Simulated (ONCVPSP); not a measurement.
**Cm: generating and testing an ONCV potential**

Aim: build the potential from the settings below, then test how well it stands in for the atom: other configurations, scattering, ghost states and the plane-wave cutoff that it needs.

The numbers are computed with ONCVPSP 4.0.1 (LDA (Perdew-Wang 92), scalar-relativistic, spin-unpolarised reference atom).

## (1) The atom and the settings

Typed settings, in words:

```json
{
  "element": "curium (Cm, Z = 96)",
  "type": "optimised norm-conserving Vanderbilt (ONCV)",
  "frozen core": "[Xe] 4f14 5d10",
  "valence charge": "18",
  "reference configuration": "5f7 6s2 6p6 6d1 7s2",
  "partial waves": "6s+7s: rc 2.40 bohr, ncon 4, nbas 8, qcut 5.5 1/bohr, 2 projectors; 6p: rc 2.20 bohr, ncon 4, nbas 9, qcut 5.1 1/bohr, 2 projectors, debl 2.8 Ha; 6d: rc 4.00 bohr, ncon 4, nbas 8, qcut 3.8 1/bohr, 2 projectors, debl 1.3 Ha; 5f: rc 1.10 bohr, ncon 5, nbas 10, qcut 9.1 1/bohr, 2 projectors, debl 3.5 Ha",
  "local potential": "polynomial inside 0.75 bohr (lpopt 5, dvloc0 1 Ha)",
  "core correction": "not asked for"
}
```

The outer shells as boxes (Hund's rule for the drawing; the calculation is spin-unpolarised):

```
[Xe] core
4f [↑↓][↑↓][↑↓][↑↓][↑↓][↑↓][↑↓]
5d [↑↓][↑↓][↑↓][↑↓][↑↓]
5f [↑ ][↑ ][↑ ][↑ ][↑ ][↑ ][↑ ]
6s [↑↓]
6p [↑↓][↑↓][↑↓]
6d [↑ ][  ][  ][  ][  ]
7s [↑↓]
```

An earlier all-electron run gives the scale for the radii.

All-electron outer shells of the reference configuration (LDA (PZ), scalar-relativistic, ld1.x):

```json
{"shell": "5d", "level (eV)": "-121.03", "outermost node (bohr)": "0.40", "outermost maximum (bohr)": "0.73"}
{"shell": "6s", "level (eV)": "-56.28", "outermost node (bohr)": "0.71", "outermost maximum (bohr)": "1.23"}
{"shell": "6p", "level (eV)": "-26.10", "outermost node (bohr)": "0.82", "outermost maximum (bohr)": "1.49"}
{"shell": "5f", "level (eV)": "-6.92", "outermost node (bohr)": "0.40", "outermost maximum (bohr)": "0.91"}
{"shell": "7s", "level (eV)": "-4.71", "outermost node (bohr)": "1.60", "outermost maximum (bohr)": "3.23"}
{"shell": "6d", "level (eV)": "-2.18", "outermost node (bohr)": "0.98", "outermost maximum (bohr)": "2.25"}
{"shell": "7p", "level (eV)": "-1.18", "outermost node (bohr)": "2.06", "outermost maximum (bohr)": "4.76"}
```

## (2) Generation

Contents of Cm.dat:

```
# ATOM AND REFERENCE CONFIGURATION
# atsym  z   nc   nv     iexc    psfile
  Cm 96.00   13    5  -001012      upf
#
#   n    l    f
    1    0    2.00
    2    0    2.00
    2    1    6.00
    3    0    2.00
    3    1    6.00
    3    2   10.00
    4    0    2.00
    4    1    6.00
    4    2   10.00
    4    3   14.00
    5    0    2.00
    5    1    6.00
    5    2   10.00
    5    3    7.00
    6    0    2.00
    6    1    6.00
    6    2    1.00
    7    0    2.00
#
# PSEUDOPOTENTIAL AND OPTIMIZATION
# lmax
    3
#
#   l,   rc,      ep,       ncon, nbas, qcut
    0    2.40    0.00    4    8    5.50
    1    2.20    0.00    4    9    5.10
    2    4.00    0.00    4    8    3.80
    3    1.10    0.00    5   10    9.10
#
# LOCAL POTENTIAL
# lloc, lpopt,  rc(5),   dvloc0
    4    5    0.75    1.00
#
# VANDERBILT-KLEINMAN-BYLANDER PROJECTORs
# l, nproj, debl
    0    2    2.60
    1    2    2.80
    2    2    1.30
    3    2    3.50
#
# MODEL CORE CHARGE
# icmod, fcfact, rcfact
    0    0.00    0.00
#
# LOG DERIVATIVE ANALYSIS
# epsh1, epsh2, depsh
   -4.00    5.00    0.02
#
# OUTPUT GRID
# rlmax, drl
    6.00    0.01
#
# TEST CONFIGURATIONS
# ncnf
    4
# nvcnf
#   n    l    f
    5
    5    3    7.00
    6    0    2.00
    6    1    6.00
    6    2    1.00
    7    0    1.00
#
    5
    5    3    7.00
    6    0    2.00
    6    1    6.00
    6    2    1.00
    7    0    0.00
#
    5
    5    3    7.00
    6    0    2.00
    6    1    6.00
    6    2    0.00
    7    0    0.00
#
    5
    5    3    6.00
    6    0    2.00
    6    1    6.00
    6    2    2.00
    7    0    2.00
#
```

Launch:

```sh
oncvpsp.x < Cm.dat > Cm.out
```

Output in Cm.out (without the consistency checks and plot data):

```text
ONCVPSP  (Optimized Norm-Conservinng Vanderbilt PSeudopotential)
scalar-relativistic version 4.0.1

#   n    l    f        energy (Ha)
    1    0    2.00    -4.7366674E+03
    2    0    2.00    -9.0048388E+02
    2    1    6.00    -7.3572766E+02
    3    0    2.00    -2.3055024E+02
    3    1    6.00    -1.8532851E+02
    3    2   10.00    -1.4883837E+02
    4    0    2.00    -6.0276262E+01
    4    1    6.00    -4.5542826E+01
    4    2   10.00    -3.1678223E+01
    4    3   14.00    -1.7296084E+01
    5    0    2.00    -1.3761167E+01
    5    1    6.00    -9.0925396E+00
    5    2   10.00    -4.4477379E+00
    5    3    7.00    -2.5438686E-01
    6    0    2.00    -2.0683493E+00
    6    1    6.00    -9.5928847E-01
    6    2    1.00    -7.9990890E-02
    7    0    2.00    -1.7289390E-01

Reference configufation results
  iterations    32
  all-electron total energy (Ha)   -3.12103756D+04

Begin loop to  construct optimized pseudo wave functions
and semi-local pseudopoentials for all angular momenta

Calculating optimized projector #   1

 for l=   0

    Fraction of norm inside rc  0.981034
    Optimizing pswf for qcut=   5.50 a_B^-1,  ecut=  15.11 Ha
    Residual kinetic energy error=  5.88D-07 Ha

    Energy error per electron        Cutoff
         Ha          eV             Ha
         0.01000     0.27211        6.54
         0.00100     0.02721        9.64
         0.00010     0.00272       11.68
         0.00001     0.00027       13.28

Calculating optimized projector #   2

 for l=   0

    Fraction of norm inside rc  0.113583
    Optimizing pswf for qcut=   5.50 a_B^-1,  ecut=  15.11 Ha
    Residual kinetic energy error=  1.93D-06 Ha

    Energy error per electron        Cutoff
         Ha          eV             Ha
         0.01000     0.27211        4.71
         0.00100     0.02721        9.36
         0.00010     0.00272       11.88
         0.00001     0.00027       13.77

   Wellstate for l =  1  n =  8
     eigenvalue =   1.8407
     asymptotic potential =   2.3407
     half-point radius =  3.8462

Calculating optimized projector #   1

 for l=   1

    Fraction of norm inside rc  0.833971
    Optimizing pswf for qcut=   5.10 a_B^-1,  ecut=  13.03 Ha
    Residual kinetic energy error=  4.91D-05 Ha

    Energy error per electron        Cutoff
         Ha          eV             Ha
         0.01000     0.27211        4.20
         0.00100     0.02721        9.24
         0.00010     0.00272       12.10
         0.00001     0.00027       44.71

Calculating optimized projector #   2

 for l=   1

    Fraction of norm inside rc  0.145799
    Optimizing pswf for qcut=   5.10 a_B^-1,  ecut=  13.03 Ha
    Residual kinetic energy error=  3.92D-04 Ha

    Energy error per electron        Cutoff
         Ha          eV             Ha
         0.01000     0.27211        6.01
         0.00100     0.02721       11.39
         0.00010     0.00272       28.54
         0.00001     0.00027       67.44

   Wellstate for l =  2  n =  9
     eigenvalue =   1.2200
     asymptotic potential =   1.7200
     half-point radius =  7.6632

Calculating optimized projector #   1

 for l=   2

    Fraction of norm inside rc  0.770050
    Optimizing pswf for qcut=   3.80 a_B^-1,  ecut=   7.21 Ha
    Residual kinetic energy error=  3.78D-07 Ha

    Energy error per electron        Cutoff
         Ha          eV             Ha
         0.01000     0.27211        3.41
         0.00100     0.02721        4.63
         0.00010     0.00272        5.49
         0.00001     0.00027        6.38

Calculating optimized projector #   2

 for l=   2

    Fraction of norm inside rc  0.249031
    Optimizing pswf for qcut=   3.80 a_B^-1,  ecut=   7.21 Ha
    Residual kinetic energy error=  1.14D-05 Ha

    Energy error per electron        Cutoff
         Ha          eV             Ha
         0.01000     0.27211        4.46
         0.00100     0.02721        5.51
         0.00010     0.00272        6.58
         0.00001     0.00027        7.76

   Wellstate for l =  3  n =  7
     eigenvalue =   3.2456
     asymptotic potential =   3.7456
     half-point radius =  3.0183

Calculating optimized projector #   1

 for l=   3

    Fraction of norm inside rc  0.489543
    Optimizing pswf for qcut=   9.11 a_B^-1,  ecut=  41.54 Ha
    Residual kinetic energy error=  6.24D-02 Ha

    Energy error per electron        Cutoff
         Ha          eV             Ha
         0.01000     0.27211      114.10
         0.00100     0.02721      318.93
         0.00010     0.00272      356.98
         0.00001     0.00027      388.80

Calculating optimized projector #   2

 for l=   3

    Fraction of norm inside rc  0.063998
    Optimizing pswf for qcut=   9.11 a_B^-1,  ecut=  41.54 Ha
    Residual kinetic energy error=  3.14D-02 Ha

    Energy error per electron        Cutoff
         Ha          eV             Ha
         0.01000     0.27211       48.14
         0.00100     0.02721       89.53
         0.00010     0.00272      289.16
         0.00001     0.00027      423.47

Construct Vanderbilt / Kleinmman-Bylander projectors

B matrix Hermiticity error, ll=   0
   1   2    2.1352E-04

  Orthonormal projector coefficients  2.6042E+01  1.3951E+00

B matrix Hermiticity error, ll=   1
   1   2   -3.5863E-04

  Orthonormal projector coefficients  1.8222E+01  1.2430E+00

B matrix Hermiticity error, ll=   2
   1   2    5.1104E-05

  Orthonormal projector coefficients  5.5186E+00 -9.1912E-01

B matrix Hermiticity error, ll=   3
   1   2   -7.2835E-04

  Orthonormal projector coefficients -1.1607E+02  1.4610E+01

Pseudoatom total energy  -96.393628

Diagnostic tests using Vanderbilt-Kleinman-Bylander pseudopotentials
  1 or more projectors used as specified by nproj input data

   l    rcore       rmatch      e in        delta e   norm test  slope test

   0   2.4004725   2.4733561  -2.0683493   0.0000005   1.0001423   1.0001286
   0   2.4004725   2.4733561  -0.1728939  -0.0000062   1.0008004   1.0008796

   1   2.2076235   2.2746517  -0.9592885  -0.0000016   1.0000957   1.0001027
   1   2.2076235   2.2746517   1.8407115   0.0000402   1.0002639   1.0002639

   2   4.0153470   4.1372616  -0.0799909  -0.0000002   1.0000242   1.0000255
   2   4.0153470   4.1372616   1.2200091   0.0000009   1.0000431   1.0000431

   3   1.1029587   1.1364469  -0.2543869  -0.0000654   1.0001645   0.9997795
   3   1.1029587   1.1364469   3.2456131  -0.0006705   1.0011050   1.0011050

 Testing for bound ghosts
   n   l    E NL Schr. Eq   E Basis Diag.   E Cutoff

       0                      -27.578689     46.09  WARNING - GHOST(-)
   1   0       -2.068349       -2.068308     46.09
   2   0       -0.172900       -0.161708     46.09

       1                      -14.684257     81.27  WARNING - GHOST(-)
   2   1       -0.959290       -0.959281     81.27

       2                       -9.154041     21.39  WARNING - GHOST(-)
   3   2       -0.079991       -0.079865     21.39

   4   3       -0.254452       -0.238514    501.45

 Testing for highly-localized positive-energy ghosts
       l    <radius>/rc     E Basis Diag.   E Cutoff

       1        0.967068        5.498489     81.27  WARNING - GHOST(+)

       3        0.583719       35.622853    501.45  WARNING - GHOST(+)

       3        0.917293      124.519773    501.45  WARNING - GHOST(+)

       3        0.477765      207.298410    501.45  WARNING - GHOST(+)

Test configuration 0

   n   l     f        eae           eps        diff
   1   0  2.0000-4736.66744957
   2   0  2.0000 -900.48388226
   2   1  6.0000 -735.72765825
   3   0  2.0000 -230.55023761
   3   1  6.0000 -185.32850932
   3   2 10.0000 -148.83836721
   4   0  2.0000  -60.27626187
   4   1  6.0000  -45.54282625
   4   2 10.0000  -31.67822337
   4   3 14.0000  -17.29608407
   5   0  2.0000  -13.76116688
   5   1  6.0000   -9.09253961
   5   2 10.0000   -4.44773792
   5   3  7.0000   -0.25438686   -0.25445224   -6.54D-05
   6   0  2.0000   -2.06834934   -2.06834886    4.73D-07
   6   1  6.0000   -0.95928847   -0.95929004   -1.56D-06
   6   2  1.0000   -0.07999089   -0.07999104   -1.50D-07
   7   0  2.0000   -0.17289390   -0.17290014   -6.24D-06

    Total energies and differences
      AE_ref= -3.12103756D+04  AE_tst= -3.12103756D+04  dif=  0.00D+00
      PS_ref= -9.63936276D+01  PS_tst= -9.63936276D+01  dif=  2.71D-12
      PSP excitation error= -2.71D-12

Test configuration 1

psatom: WARNING lschvkbb convergence error n,l,iter=   4   3  15
ea(ii),et,emin,emax -2.760197E-01 -3.036216E-01 -3.036216E-01 -3.036216E-01
run_config: WARNING for fully non-local PS atom, stg. 1
 WARNING no output for configuration 2

Test configuration 2

psatom: WARNING lschvkbb convergence error n,l,iter=   2   0   9
ea(ii),et,emin,emax -2.121407E-01 -2.230144E-01 -2.230144E-01 -2.230144E-01
run_config: WARNING for fully non-local PS atom, stg. 1
 WARNING no output for configuration 3

Test configuration 3

psatom: WARNING lschvkbb convergence error n,l,iter=   3   2   4
ea(ii),et,emin,emax -8.763538E-02 -9.639892E-02 -9.639892E-02 -9.639892E-02
run_config: WARNING for fully non-local PS atom, stg. 1
 WARNING no output for configuration 4

Test configuration 4

psatom: WARNING lschvkbb convergence error n,l,iter=   2   0   5
ea(ii),et,emin,emax -1.733512E-01 -1.759490E-01 -1.759490E-01 -1.759490E-01
run_config: WARNING for fully non-local PS atom, stg. 1
 WARNING no output for configuration 5
```

It took 8.7 s on 1 thread of Intel Xeon Platinum 8259CL at 2.50GHz, shared host.

All-electron and pseudo partial waves u(r) = r·R(r), from the program's wave files:

| r (bohr) | 6d AE | 6d PS | 6p AE | 6p PS |
| --- | --- | --- | --- | --- |
| 0.200 | 0.1235 | 0.0021 | 0.2198 | 0.0341 |
| 0.400 | -0.0250 | 0.0158 | -0.1471 | 0.1336 |
| 0.600 | -0.2522 | 0.0499 | -0.4676 | 0.2849 |
| 0.800 | -0.1783 | 0.1077 | -0.0451 | 0.4630 |
| 1.000 | 0.0227 | 0.1868 | 0.4618 | 0.6383 |
| 1.200 | 0.2227 | 0.2797 | 0.7803 | 0.7776 |
| 1.400 | 0.3781 | 0.3755 | 0.9045 | 0.8550 |
| 1.600 | 0.4844 | 0.4632 | 0.8981 | 0.8630 |
| 1.800 | 0.5497 | 0.5338 | 0.8208 | 0.8093 |
| 2.000 | 0.5842 | 0.5821 | 0.7135 | 0.7124 |
| 2.200 | 0.5968 | 0.6069 | 0.6003 | 0.6003 |
| 2.400 | 0.5944 | 0.6109 | 0.4940 | 0.4939 |
| 2.600 | 0.5819 | 0.5989 | 0.4002 | 0.4001 |
| 2.800 | 0.5629 | 0.5765 | 0.3205 | 0.3204 |
| 3.000 | 0.5400 | 0.5487 | 0.2544 | 0.2544 |
| 3.200 | 0.5147 | 0.5191 | 0.2007 | 0.2007 |
| 3.400 | 0.4883 | 0.4899 | 0.1575 | 0.1575 |
| 3.600 | 0.4615 | 0.4618 | 0.1231 | 0.1231 |
| 3.800 | 0.4348 | 0.4348 | 0.0959 | 0.0958 |
| 4.000 | 0.4086 | 0.4086 | 0.0744 | 0.0744 |
| 4.200 | 0.3831 | 0.3831 | 0.0577 | 0.0577 |
| 4.400 | 0.3585 | 0.3585 | 0.0446 | 0.0446 |
| 4.600 | 0.3350 | 0.3350 | 0.0344 | 0.0344 |
| 4.800 | 0.3125 | 0.3125 | 0.0265 | 0.0265 |
| 5.000 | 0.2911 | 0.2911 | 0.0204 | 0.0204 |
| 5.200 | 0.2708 | 0.2708 | 0.0157 | 0.0157 |

## (3) Transferability, from the output's test configurations

4 tests gave no usable energy difference (5f7 6s2 6p6 6d1 7s1; 5f7 6s2 6p6 6d1 7s0; 5f7 6s2 6p6 6d0 7s0; 5f6 6s2 6p6 6d2 7s2).

## (4) Logarithmic derivatives

Taken from the files of the generation run. The phase is arctan(r·R′/R) of the radial function R, unwrapped, with energies in Ha. A pole is an energy at which the radial function vanishes at the test radius. The pseudo phase is shifted by a multiple of π to meet the all-electron one at the reference energy. Levels narrower than the energy grid can be missing from the poles. The last column is the largest difference on the grid between −0.5 and +0.5 Ha.

| channel | radius (bohr) | reference (Ha) | poles AE | poles PS | window around the reference with phases within 0.05 rad (Ha) | largest difference near zero (rad) |
| --- | --- | --- | --- | --- | --- | --- |
| s | 2.43 | -0.17 | -1.96, 2.65 | -1.96, 2.69 | below 5.0 | 0.006 |
| p | 2.23 | -0.96 | -0.38 | -0.38, 4.84 | the whole range | 0.001 |
| d | 4.06 | -0.08 | 0.04, 1.39, 3.60 | 0.04, 1.39, 3.41, 4.85 | below 2.2 | 0.004 |
| f | 1.12 | -0.25 | 3.61 | 3.61 | the whole range | 0.000 |

Phases (rad) along the scan:

| E (Ha) | s AE | s PS | d AE | d PS |
| --- | --- | --- | --- | --- |
| -3.98 | 1.367 | 1.367 | 1.475 | 1.475 |
| -3.50 | 1.340 | 1.339 | 1.468 | 1.468 |
| -3.02 | 1.292 | 1.292 | 1.459 | 1.459 |
| -2.54 | 1.155 | 1.155 | 1.447 | 1.447 |
| -2.06 | -1.401 | -1.401 | 1.431 | 1.431 |
| -1.58 | -1.767 | -1.767 | 1.407 | 1.407 |
| -1.10 | -1.895 | -1.896 | 1.366 | 1.366 |
| -0.62 | -2.087 | -2.087 | 1.264 | 1.264 |
| -0.14 | -2.613 | -2.612 | -0.560 | -0.560 |
| 0.34 | -3.805 | -3.799 | -2.061 | -2.057 |
| 0.82 | -4.341 | -4.337 | -4.454 | -4.453 |
| 1.30 | -4.524 | -4.521 | -4.689 | -4.689 |
| 1.78 | -4.616 | -4.613 | -4.821 | -4.819 |
| 2.26 | -4.675 | -4.671 | -5.690 | -5.556 |
| 2.74 | -4.721 | -4.716 | -7.689 | -7.684 |
| 3.22 | -4.763 | -4.758 | -7.808 | -7.819 |
| 3.70 | -4.810 | -4.802 | -7.865 | -7.939 |
| 4.18 | -4.875 | -4.862 | -7.927 | -10.863 |
| 4.66 | -4.993 | -4.967 | -8.114 | -10.977 |

## (5) Plane-wave cutoff and ghosts

From the same output: the cutoffs (Ha) at which the residual kinetic energy of the hardest occupied pseudo-wave falls to 1 and 0.1 mHa per electron are 319 Ha and 357 Ha.

The program's own ghost test: GHOST(-) flagged for s at -750.5 eV, p at -399.6 eV, d at -249.1 eV; GHOST(+) flagged for p at 149.6 eV, f at 969.3 eV, f at 3388.4 eV, f at 5640.9 eV.

Cutoff (Ha) at which the first wave of each channel reaches a given error (Ha per electron):

| error | s | p | d | f |
| --- | --- | --- | --- | --- |
| 1.0e-02 | 6.5 | 4.2 | 3.4 | 114.1 |
| 3.2e-03 | 8.3 | 6.1 | 4.0 | 276.0 |
| 1.0e-03 | 9.6 | 9.2 | 4.6 | 318.9 |
| 3.2e-04 | 10.7 | 10.8 | 5.0 | 341.0 |
| 1.0e-04 | 11.7 | 12.1 | 5.5 | 357.0 |
| 3.2e-05 | 12.6 | 16.8 | 5.9 | 370.6 |
| 1.0e-05 | 13.3 | 44.7 | 6.4 | 388.8 |

## (6) Outcome

| quantity | value |
| --- | --- |
| cutoffs for 1 and 0.1 mHa per electron, occupied waves | 319 Ha and 357 Ha |
| bound ghosts | s at -750.45 eV, p at -399.58 eV, d at -249.09 eV |
| GHOST(+) flags | p at 150 eV, f at 969 eV, f at 3388 eV, f at 5641 eV |
| configuration tests | no usable energy difference |
| largest phase difference near zero energy, channels read | 0.006 rad |

**Reading.** A bound ghost (s, p, d) makes it unfit for use: electrons can fall into a state that the atom doesn't have. Of the tests 4 gave no usable energy difference, which is a warning in itself. The potential is very hard: the looser tolerance needs 319 Ha. At the looser tolerance the 5f wave is the slowest; 6s needs 10 Ha. Near zero energy the phases of the channels with partial waves agree within 0.006 rad. The program also flags highly localised states, GHOST(+) (p, f).
